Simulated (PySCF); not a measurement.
# C₃H₄N₂OSi: core binding energies at several levels of theory, part 3 of 4

PySCF 2.14.0. Atoms count from 0. Earlier steps stand in the parts before.

### 7 X-ray photoelectron lines: HF, X2C

The job: settings as JSON, then the geometry in Å.

```
{"job": {"kind": "xps", "xc": "HF"}, "charge": 0, "multiplicity": 1}
N     -1.198020     2.163615     1.165510
C     -1.085690     1.103520     0.719091
C     -0.840597    -0.248175     0.167128
C     -2.058273    -0.752381    -0.493679
N     -3.000901    -1.181074    -1.005194
O      0.217713    -0.269204    -0.723654
Si     1.839466    -0.022140    -0.303440
H     -0.660702    -0.912515     1.039655
H      2.613740    -0.466958    -1.486991
H      2.133392    -0.854567     0.902184
H      2.077784     1.415056     0.004895
```

With the program's defaults for keys left out, this is: delta-SCF UKS HF, pcX-2 on the ionised atom, pcseg-1 elsewhere, spin-free X2C.

Log:

```text
ground state, core basis on atom 0 (N), 153 functions
  cycle   1  E = -588.99561110  |g| = 9.37e-01
  cycle   2  E = -589.07500285  |g| = 8.81e-01
  cycle   3  E = -589.23516696  |g| = 1.09e-01
  cycle   4  E = -589.23890835  |g| = 4.96e-02
  cycle   5  E = -589.23954716  |g| = 1.25e-02
  cycle   6  E = -589.23959718  |g| = 4.44e-03
  cycle   7  E = -589.23960443  |g| = 1.31e-03
  cycle   8  E = -589.23960492  |g| = 3.67e-04
  E(ground) = -589.23960492 Eh
hole in N 1s of atom 0
  cycle   1  E = -573.61443477  |g| = 1.82e+00
  cycle   2  E = -573.88077822  |g| = 1.22e+00
  cycle   3  E = -574.28839617  |g| = 2.28e-01
  cycle   4  E = -574.30755886  |g| = 6.56e-02
  cycle   5  E = -574.31003927  |g| = 3.22e-02
  cycle   6  E = -574.31126662  |g| = 2.53e-02
  cycle   7  E = -574.31345119  |g| = 1.99e-02
  cycle   8  E = -574.31609428  |g| = 1.31e-02
  cycle   9  E = -574.31689908  |g| = 6.19e-03
  cycle  10  E = -574.31693698  |g| = 1.55e-03
  cycle  11  E = -574.31694209  |g| = 7.18e-04
  cycle  12  E = -574.31694335  |g| = 4.09e-04
  E(ion) = -574.31694335 Eh   <S^2> = 0.9987   hole on atom = 1.000   binding energy = 406.066 eV
ground state, core basis on atom 1 (C), 153 functions
  cycle   1  E = -589.23316717  |g| = 3.49e-02
  cycle   2  E = -589.23327646  |g| = 2.06e-02
  cycle   3  E = -589.23335534  |g| = 6.97e-03
  cycle   4  E = -589.23336568  |g| = 9.47e-04
  cycle   5  E = -589.23336587  |g| = 3.40e-04
  E(ground) = -589.23336587 Eh
hole in C 1s of atom 1
  cycle   1  E = -577.91603279  |g| = 1.49e+00
  cycle   2  E = -578.10563076  |g| = 9.98e-01
  cycle   3  E = -578.40776225  |g| = 3.12e-01
  cycle   4  E = -578.44499687  |g| = 6.40e-02
  cycle   5  E = -578.44789607  |g| = 3.35e-02
  cycle   6  E = -578.44943483  |g| = 3.01e-02
  cycle   7  E = -578.45192748  |g| = 2.92e-02
  cycle   8  E = -578.45476676  |g| = 2.86e-02
  cycle   9  E = -578.46672454  |g| = 2.02e-02
  cycle  10  E = -578.46671785  |g| = 6.06e-03
  cycle  11  E = -578.46685484  |g| = 4.24e-03
  cycle  12  E = -578.46687887  |g| = 3.04e-03
  cycle  13  E = -578.46692124  |g| = 9.96e-04
  cycle  14  E = -578.46692481  |g| = 9.73e-04
  cycle  15  E = -578.46692605  |g| = 1.22e-03
  cycle  16  E = -578.46693420  |g| = 1.02e-03
  cycle  17  E = -578.46694328  |g| = 6.51e-04
  cycle  18  E = -578.46695034  |g| = 4.90e-04
  E(ion) = -578.46695034 Eh   <S^2> = 1.3541   hole on atom = 1.000   binding energy = 292.969 eV
ground state, core basis on atom 2 (C), 153 functions
  cycle   1  E = -589.23228090  |g| = 3.37e-02
  cycle   2  E = -589.23243595  |g| = 8.56e-03
  cycle   3  E = -589.23244693  |g| = 5.55e-03
  cycle   4  E = -589.23245362  |g| = 1.35e-03
  cycle   5  E = -589.23245405  |g| = 2.96e-04
  E(ground) = -589.23245405 Eh
hole in C 1s of atom 2
  cycle   1  E = -577.80250632  |g| = 1.50e+00
  cycle   2  E = -578.07262195  |g| = 8.86e-01
  cycle   3  E = -578.32402549  |g| = 2.44e-01
  cycle   4  E = -578.34530580  |g| = 9.49e-02
  cycle   5  E = -578.34942421  |g| = 2.15e-02
  cycle   6  E = -578.34998687  |g| = 1.36e-02
  cycle   7  E = -578.35036123  |g| = 8.84e-03
  cycle   8  E = -578.35059868  |g| = 5.26e-03
  cycle   9  E = -578.35070279  |g| = 4.46e-03
  cycle  10  E = -578.35078269  |g| = 4.29e-03
  cycle  11  E = -578.35094327  |g| = 4.06e-03
  cycle  12  E = -578.35117180  |g| = 3.72e-03
  cycle  13  E = -578.35157864  |g| = 2.76e-03
  cycle  14  E = -578.35181644  |g| = 1.31e-03
  cycle  15  E = -578.35182269  |g| = 9.24e-04
  cycle  16  E = -578.35183497  |g| = 3.77e-04
  E(ion) = -578.35183497 Eh   <S^2> = 0.9480   hole on atom = 1.000   binding energy = 296.077 eV
ground state, core basis on atom 5 (O), 153 functions
  cycle   1  E = -589.26181199  |g| = 4.04e-02
  cycle   2  E = -589.26197291  |g| = 1.09e-02
  cycle   3  E = -589.26198960  |g| = 6.21e-03
  cycle   4  E = -589.26199617  |g| = 9.78e-04
  cycle   5  E = -589.26199643  |g| = 5.58e-04
  cycle   6  E = -589.26199653  |g| = 1.55e-04
  E(ground) = -589.26199653 Eh
hole in O 1s of atom 5
  cycle   1  E = -568.63191194  |g| = 2.21e+00
  cycle   2  E = -569.14210715  |g| = 1.19e+00
  cycle   3  E = -569.44985629  |g| = 1.23e-01
  cycle   4  E = -569.45361631  |g| = 5.86e-02
  cycle   5  E = -569.45507168  |g| = 1.71e-02
  cycle   6  E = -569.45534448  |g| = 6.55e-03
  cycle   7  E = -569.45540567  |g| = 2.25e-03
  cycle   8  E = -569.45541551  |g| = 1.38e-03
  cycle   9  E = -569.45541967  |g| = 1.15e-03
  cycle  10  E = -569.45542354  |g| = 1.02e-03
  cycle  11  E = -569.45542976  |g| = 9.17e-04
  cycle  12  E = -569.45543881  |g| = 8.01e-04
  cycle  13  E = -569.45544915  |g| = 6.82e-04
  cycle  14  E = -569.45545578  |g| = 6.02e-04
  cycle  15  E = -569.45546217  |g| = 4.97e-04
  E(ion) = -569.45546217 Eh   <S^2> = 0.7732   hole on atom = 1.000   binding energy = 538.963 eV
ground state, core basis on atom 6 (Si), 164 functions
  cycle   1  E = -589.29878781  |g| = 8.47e-02
  cycle   2  E = -589.29918732  |g| = 3.06e-02
  cycle   3  E = -589.29932773  |g| = 1.13e-02
  cycle   4  E = -589.29935182  |g| = 8.78e-04
  cycle   5  E = -589.29935219  |g| = 3.24e-04
  E(ground) = -589.29935219 Eh
hole in Si 1s of atom 6
  cycle   1  E = -520.29647351  |g| = 4.31e+00
  cycle   2  E = -521.24462186  |g| = 9.88e-01
  cycle   3  E = -521.33032103  |g| = 8.87e-02
  cycle   4  E = -521.33208024  |g| = 3.80e-02
  cycle   5  E = -521.33262358  |g| = 8.12e-03
  cycle   6  E = -521.33267240  |g| = 4.21e-03
  cycle   7  E = -521.33268997  |g| = 2.36e-03
  cycle   8  E = -521.33269852  |g| = 1.21e-03
  cycle   9  E = -521.33270221  |g| = 4.98e-04
  E(ion) = -521.33270221 Eh   <S^2> = 0.7544   hole on atom = 1.000   binding energy = 1849.467 eV
hole in Si 2p of atom 6
  cycle   1  E = -585.01103807  |g| = 1.20e+00
  cycle   2  E = -585.29559745  |g| = 3.76e-01
  cycle   3  E = -585.31786859  |g| = 3.97e-02
  cycle   4  E = -585.31839932  |g| = 2.52e-02
  cycle   5  E = -585.31868411  |g| = 7.88e-03
  cycle   6  E = -585.31874779  |g| = 4.85e-03
  cycle   7  E = -585.31878084  |g| = 2.60e-03
  cycle   8  E = -585.31879301  |g| = 1.11e-03
  cycle   9  E = -585.31879577  |g| = 4.69e-04
  E(ion) = -585.31879577 Eh   <S^2> = 0.7578   hole on atom = 1.002   binding energy = 108.316 eV
  2p3/2 = 108.101 eV   2p1/2 = 108.695 eV
```

It took 39 s on 1 thread of Arm Neoverse V1, shared host; peak memory 0.62 GiB.

Binding energies by hole, beside the orbital energy of the ground state; the difference holds orbital relaxation and, for a density functional, its self-interaction error:

```tsv
hole	stands for	environment	ΔSCF (eV; 2p as the shell's mean)	−ε (eV)	⟨S²⟩
N1s on N0	N0, N4	nitrile nitrogen	406.07 (doubtful)	425.2	0.999
C1s on C1	C1, C3	nitrile carbon	292.97 (doubtful)	308.0	1.354
C1s on C2	C2	sp3 CH bonded to O, α to a nitrile	296.08 (doubtful)	311.0	0.948
O1s on O5	O5	oxygen bonded to C, Si	538.96	561.4	0.773
Si1s on Si6	Si6	silicon bonded to O, 3 H	1849.47	1877.7	0.754
Si2p on Si6	Si6	silicon bonded to O, 3 H	108.30	116.7	0.758
```

Each hole run stands for the others of its class of like atoms.

Doubtful: the ion did not converge, its hole moved, or its ⟨S²⟩ is well above 0.75.

With the spin-orbit splitting: Si6 2p3/2 108.10, 2p1/2 108.70 eV. The table gives each 2p level as the mean over the whole 2p shell (two parts 2p3/2, one part 2p1/2), which differs a little from the single hole in the log.

### 8 X-ray photoelectron lines: SCAN, X2C

Settings changed since step 7:

```diff
@@ -1,2 +1,2 @@
-{"job": {"kind": "xps", "xc": "HF"}, "charge": 0, "multiplicity": 1}
+{"job": {"kind": "xps", "basis": "pcX-1"}, "charge": 0, "multiplicity": 1}
 N     -1.198020     2.163615     1.165510
```

With the program's defaults for keys left out, this is: delta-SCF UKS SCAN, pcX-1 on the ionised atom, pcseg-1 elsewhere, spin-free X2C.

Log:

```text
ground state, core basis on atom 0 (N), 132 functions
  cycle   1  E = -591.25606375  |g| = 7.94e-01
  cycle   2  E = -590.49005872  |g| = 2.03e+00
  cycle   3  E = -591.35953087  |g| = 3.62e-01
  cycle   4  E = -591.38468507  |g| = 1.24e-01
  cycle   5  E = -591.38781060  |g| = 2.80e-02
  cycle   6  E = -591.38799749  |g| = 7.51e-03
  cycle   7  E = -591.38799188  |g| = 8.90e-03
  cycle   8  E = -591.38800767  |g| = 1.74e-03
  cycle   9  E = -591.38800945  |g| = 3.12e-04
  E(ground) = -591.43207523 Eh
hole in N 1s of atom 0
  cycle   1  E = -575.76483687  |g| = 1.83e+00
  cycle   2  E = -571.37089743  |g| = 2.79e+00
  cycle   3  E = -575.84107817  |g| = 1.06e+00
  cycle   4  E = -576.13684881  |g| = 8.83e-01
  cycle   5  E = -576.38498809  |g| = 3.99e-01
  cycle   6  E = -576.40808580  |g| = 3.25e-01
  cycle   7  E = -576.45650587  |g| = 4.94e-02
  cycle   8  E = -576.45758432  |g| = 2.76e-02
  cycle   9  E = -576.45797311  |g| = 9.32e-03
  cycle  10  E = -576.45807584  |g| = 5.42e-03
  cycle  11  E = -576.45812737  |g| = 2.93e-03
  cycle  12  E = -576.45813824  |g| = 1.07e-03
  cycle  13  E = -576.45813850  |g| = 3.72e-04
  E(ion) = -576.50262161 Eh   <S^2> = 0.8176   hole on atom = 1.000   binding energy = 406.251 eV
ground state, core basis on atom 1 (C), 132 functions
  cycle   1  E = -591.38365964  |g| = 7.48e-02
  cycle   2  E = -591.37356352  |g| = 2.24e-01
  cycle   3  E = -591.38475486  |g| = 1.63e-02
  cycle   4  E = -591.38477518  |g| = 1.35e-02
  cycle   5  E = -591.38481397  |g| = 3.68e-03
  cycle   6  E = -591.38481766  |g| = 6.40e-04
  cycle   7  E = -591.38481785  |g| = 2.98e-04
  E(ground) = -591.43247306 Eh
hole in C 1s of atom 1
  cycle   1  E = -580.06801421  |g| = 1.50e+00
  cycle   2  E = -574.23408165  |g| = 2.82e+00
  cycle   3  E = -576.35782487  |g| = 1.73e+00
  cycle   4  E = -580.07415082  |g| = 1.11e+00
  cycle   5  E = -579.21481277  |g| = 1.25e+00
  cycle   6  E = -580.59285263  |g| = 1.67e-01
  cycle   7  E = -580.55129395  |g| = 3.40e-01
  cycle   8  E = -580.60672719  |g| = 6.96e-02
  cycle   9  E = -580.60887465  |g| = 3.33e-02
  cycle  10  E = -580.60930060  |g| = 1.94e-02
  cycle  11  E = -580.60953066  |g| = 6.16e-03
  cycle  12  E = -580.60959324  |g| = 3.49e-03
  cycle  13  E = -580.60962866  |g| = 2.60e-03
  cycle  14  E = -580.60964350  |g| = 6.08e-04
  cycle  15  E = -580.60964280  |g| = 2.08e-04
  E(ion) = -580.65564680 Eh   <S^2> = 0.8228   hole on atom = 1.000   binding energy = 293.252 eV
ground state, core basis on atom 2 (C), 132 functions
  cycle   1  E = -591.38617608  |g| = 5.30e-02
  cycle   2  E = -591.38346127  |g| = 1.21e-01
  cycle   3  E = -591.38654946  |g| = 3.08e-02
  cycle   4  E = -591.38676082  |g| = 6.61e-03
  cycle   5  E = -591.38675936  |g| = 7.13e-03
  cycle   6  E = -591.38677085  |g| = 5.46e-04
  cycle   7  E = -591.38677046  |g| = 1.15e-04
  E(ground) = -591.43145339 Eh
hole in C 1s of atom 2
  cycle   1  E = -579.96237312  |g| = 1.51e+00
  cycle   2  E = -576.40142321  |g| = 3.26e+00
  cycle   3  E = -579.97002569  |g| = 1.09e+00
  cycle   4  E = -580.18385696  |g| = 8.51e-01
  cycle   5  E = -580.51006032  |g| = 1.32e-01
  cycle   6  E = -580.51540360  |g| = 8.12e-02
  cycle   7  E = -580.51790884  |g| = 1.37e-02
  cycle   8  E = -580.51801347  |g| = 7.88e-03
  cycle   9  E = -580.51802927  |g| = 8.25e-03
  cycle  10  E = -580.51807140  |g| = 2.54e-03
  cycle  11  E = -580.51808987  |g| = 1.11e-03
  cycle  12  E = -580.51809217  |g| = 6.02e-04
  cycle  13  E = -580.51809384  |g| = 3.31e-04
  E(ion) = -580.56202865 Eh   <S^2> = 0.7755   hole on atom = 1.000   binding energy = 295.772 eV
ground state, core basis on atom 5 (O), 132 functions
  cycle   1  E = -591.38980777  |g| = 3.41e-02
  cycle   2  E = -591.38962266  |g| = 3.93e-02
  cycle   3  E = -591.38986999  |g| = 2.41e-02
  cycle   4  E = -591.38998106  |g| = 8.80e-03
  cycle   5  E = -591.38999845  |g| = 8.57e-04
  cycle   6  E = -591.38999838  |g| = 3.66e-04
  E(ground) = -591.43227180 Eh
hole in O 1s of atom 5
  cycle   1  E = -570.73537313  |g| = 2.22e+00
  cycle   2  E = -569.69359249  |g| = 2.45e+00
  cycle   3  E = -571.05931860  |g| = 1.04e+00
  cycle   4  E = -571.13748512  |g| = 9.58e-01
  cycle   5  E = -571.54762977  |g| = 1.46e-01
  cycle   6  E = -571.55711676  |g| = 4.46e-02
  cycle   7  E = -571.55799733  |g| = 7.98e-03
  cycle   8  E = -571.55802177  |g| = 2.61e-03
  cycle   9  E = -571.55802305  |g| = 2.57e-03
  cycle  10  E = -571.55802569  |g| = 1.08e-03
  cycle  11  E = -571.55802564  |g| = 1.79e-04
  E(ion) = -571.60091742 Eh   <S^2> = 0.7618   hole on atom = 1.000   binding energy = 539.639 eV
ground state, core basis on atom 6 (Si), 144 functions
  cycle   1  E = -591.48440668  |g| = 1.83e-01
  cycle   2  E = -591.48440850  |g| = 4.12e-02
  cycle   3  E = -591.48397508  |g| = 5.50e-02
  cycle   4  E = -591.48442276  |g| = 2.67e-02
  cycle   5  E = -591.48455895  |g| = 9.36e-03
  cycle   6  E = -591.48457618  |g| = 6.11e-04
  cycle   7  E = -591.48457734  |g| = 3.93e-04
  E(ground) = -591.48815885 Eh
hole in Si 1s of atom 6
  cycle   1  E = -522.49990551  |g| = 4.35e+00
  cycle   2  E = -521.13247648  |g| = 2.39e+00
  cycle   3  E = -514.19833752  |g| = 3.08e+00
  cycle   4  E = -523.36332424  |g| = 5.81e-01
  cycle   5  E = -523.34865795  |g| = 6.71e-01
  cycle   6  E = -523.50829516  |g| = 2.85e-01
  cycle   7  E = -523.54263229  |g| = 8.29e-02
  cycle   8  E = -523.54533797  |g| = 4.43e-02
  cycle   9  E = -523.54575870  |g| = 3.26e-02
  cycle  10  E = -523.54623099  |g| = 7.44e-03
  cycle  11  E = -523.54625543  |g| = 1.52e-03
  cycle  12  E = -523.54625734  |g| = 2.91e-04
  E(ion) = -523.55759027 Eh   <S^2> = 0.7523   hole on atom = 1.000   binding energy = 1848.485 eV
hole in Si 2p of atom 6
  cycle   1  E = -587.15656050  |g| = 1.22e+00
  cycle   2  E = -586.49062049  |g| = 1.37e+00
  cycle   3  E = -587.27149200  |g| = 6.06e-01
  cycle   4  E = -587.38729344  |g| = 4.25e-01
  cycle   5  E = -587.45520579  |g| = 1.71e-01
  cycle   6  E = -587.46617047  |g| = 7.99e-02
  cycle   7  E = -587.46891549  |g| = 2.43e-02
  cycle   8  E = -587.46918825  |g| = 4.47e-03
  cycle   9  E = -587.46919486  |g| = 2.53e-03
  cycle  10  E = -587.46919791  |g| = 1.07e-03
  cycle  11  E = -587.46919852  |g| = 2.35e-04
  E(ion) = -587.48337349 Eh   <S^2> = 0.7513   hole on atom = 1.002   binding energy = 108.976 eV
  2p3/2 = 108.705 eV   2p1/2 = 109.330 eV
```

Wall time 36 s (1 thread of Arm Neoverse V1, shared host); peak memory 0.62 GiB.

Binding energies by hole, beside the orbital energy of the ground state; the difference holds orbital relaxation and, for a density functional, its self-interaction error:

```tsv
hole	stands for	environment	ΔSCF (eV; 2p as the shell's mean)	−ε (eV)	⟨S²⟩
N1s on N0	N0, N4	nitrile nitrogen	406.25	386.9	0.818
C1s on C1	C1, C3	nitrile carbon	293.25	275.5	0.823
C1s on C2	C2	sp3 CH bonded to O, α to a nitrile	295.77	278.5	0.776
O1s on O5	O5	oxygen bonded to C, Si	539.64	518.0	0.762
Si1s on Si6	Si6	silicon bonded to O, 3 H	1848.48	1795.0	0.752
Si2p on Si6	Si6	silicon bonded to O, 3 H	108.91	97.8	0.751
```

Each hole run stands for the others of its class of like atoms.

With the spin-orbit splitting: Si6 2p3/2 108.71, 2p1/2 109.33 eV. The table gives each 2p level as the mean over the whole 2p shell (two parts 2p3/2, one part 2p1/2), which differs a little from the single hole in the log.

(Continued in part 4 of 4.)
